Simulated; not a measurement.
# ScCo2Si2: the cost of one run

Program: an electronic-structure code. Level of theory: DFT r2SCAN, scalar-relativistic, plane waves, PAW. These are calculated values, not measurements.

The COD entry's cell or inner coordinates are ideal or old and differ from later refinements, so a difference from it is no clean test against experiment.

2 further runs of the same task are left out: 2 set aside as unsound or not needed. Runs told in other sessions of the task aren't counted.

### Step 1. The structure to begin with

Symmetry: I4/mmm, No. 139, tetragonal system. The conventional cell has a = 4.062 Å, b = 4.062 Å, c = 9.935 Å, α = 90.00°, β = 90.00°, γ = 90.00°. Y (site symmetry 4/mmm) has 8 Si at 3.12 Å and 8 Ir at 3.21 Å in its first shell of neighbours. Si (site symmetry 4mm) is surrounded by 4 Ir at 2.39 Å and 1 Si at 2.43 Å and 4 Y at 3.12 Å. Ir (site symmetry -4m2) has 4 Si at 2.39 Å in its first shell of neighbours.

Coordinates:

```cif
data_structure
_symmetry_space_group_name_H-M 'I4/mmm'
_symmetry_Int_Tables_number 139
_cell_length_a 4.0619
_cell_length_b 4.0619
_cell_length_c 9.9348
_cell_angle_alpha 90.000
_cell_angle_beta 90.000
_cell_angle_gamma 90.000
_cell_volume 163.91
loop_
_atom_site_label
_atom_site_type_symbol
_atom_site_symmetry_multiplicity
_atom_site_Wyckoff_symbol
_atom_site_fract_x
_atom_site_fract_y
_atom_site_fract_z
_atom_site_occupancy
Y1 Y 2 a 0.00000 0.00000 0.00000 1
Si1 Si 4 e 0.00000 0.00000 0.37768 1
Ir1 Ir 4 d 0.00000 0.50000 0.25000 1
```

It is the result of an earlier relaxation at this level (volume 16.39 Å³/atom; gap on the mesh: none (metal)).

### Step 2. Swap Ir → Co, Y → Sc

ScCo2Si2 starts from the relaxed positions of YSi2Ir2, with all lengths scaled by 0.951, a guess from tabulated radii. Atoms that may carry a moment start with parallel spins.

### Step 3. A first look at the start (ScCo2Si2)

input.yaml

```yaml
crystal:
  lattice:
    - [-1.9311334741, 1.9311334741, 4.7232674042]
    - [1.9311334741, -1.9311334741, 4.7232674042]
    - [1.9311334741, 1.9311334741, -4.7232674042]
  atoms:
    - { symbol: Sc, position: [0.0, 0.0, 0.0] }
    - { symbol: Si, position: [0.3776843175, 0.3776843175, 0.0] }
    - { symbol: Si, position: [0.6223156825, 0.6223156825, 0.0] }
    - { symbol: Co, position: [0.75, 0.25, 0.5], spin: 3.0 }
    - { symbol: Co, position: [0.25, 0.75, 0.5], spin: 3.0 }
basis:
  ecutwfc: 500
kpoints:
  mp_grid: { grid: [6, 6, 6] }
hamiltonian:
  xc: r2scan
scf:
  occupations: { method: gaussian, width: 0.1 }
  lower_state_search: "off"
output:
  forces: true
  stress: true
  eigenvalues: true
  populations: true
magnetization:
  spin_polarized: true
```

Command:

```sh
$ dft run input.yaml --threads 1 --pin off --max-ram 2560MiB --backend cpu --events-out ev --progress --plain --runs-dir out
```

Q: Estimate wall time and peak memory on 1 thread of AMD EPYC 9R45 (Zen 5), shared host.

About 29 s, with a peak of 0.82 GiB.
